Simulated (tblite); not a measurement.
# C6H8BClF2: the cost of one run

The runs use tblite 0.8.0 and PySCF 2.14.0, with density-fitted response routines of our own; the level of theory stands in each step. All values are computed, except where a source is named. Atoms are numbered from 0 throughout.

### Step 1. The molecule as given

18 atoms, charge 0, multiplicity 1; geometry from: force field or distance geometry start.

Bonds of the start (Å): C0–C1 1.34, C1–C2 1.49, C1–C3 1.52, C3–C4 1.53, C4–Cl5 1.75, C4–C6 1.35, C6–B7 1.57, B7–F8 1.45, B7–F9 1.44, C0–H10 1.08, C0–H11 1.09, C2–H12 1.10, C2–H13 1.11, C2–H14 1.13, C3–H15 1.12, C3–H16 1.10, C6–H17 1.09.

### Step 2. Geometry optimisation with GFN2-xTB

The job: settings as JSON, then the geometry in Å.

```
{"job": {"kind": "relax", "xc": "GFN2-xTB", "basis": "xTB"}, "charge": 0, "multiplicity": 1}
C     -2.013100    -0.103000     0.499000
C     -1.031300     0.428300    -0.242700
C     -1.124500     0.393500    -1.731200
C      0.147300     1.109800     0.433500
C      0.844500     0.185400     1.432900
Cl     0.588600     0.489000     3.140200
C      1.630000    -0.851200     1.076100
B      2.034400    -1.281900    -0.378600
F      2.826800    -2.483300    -0.560800
F      1.794600    -0.434800    -1.519200
H     -1.999300    -0.067400     1.582800
H     -2.881900    -0.569900     0.023600
H     -0.308900     0.959200    -2.201800
H     -1.102000    -0.654300    -2.095400
H     -2.092600     0.873700    -2.051300
H     -0.244000     1.990000     0.999500
H      0.880800     1.499300    -0.290100
H      2.042100    -1.476300     1.871900
```

The run is started by

```sh
OMP_NUM_THREADS=1 python probes_run.py task.json out
```

One launch serves the whole session: the jobs run in the order shown.

Q: Estimate the wall time and peak memory of this first job on 1 thread of Arm Neoverse N1, shared host.

About 2.8 s, with a peak of 0.18 GiB.
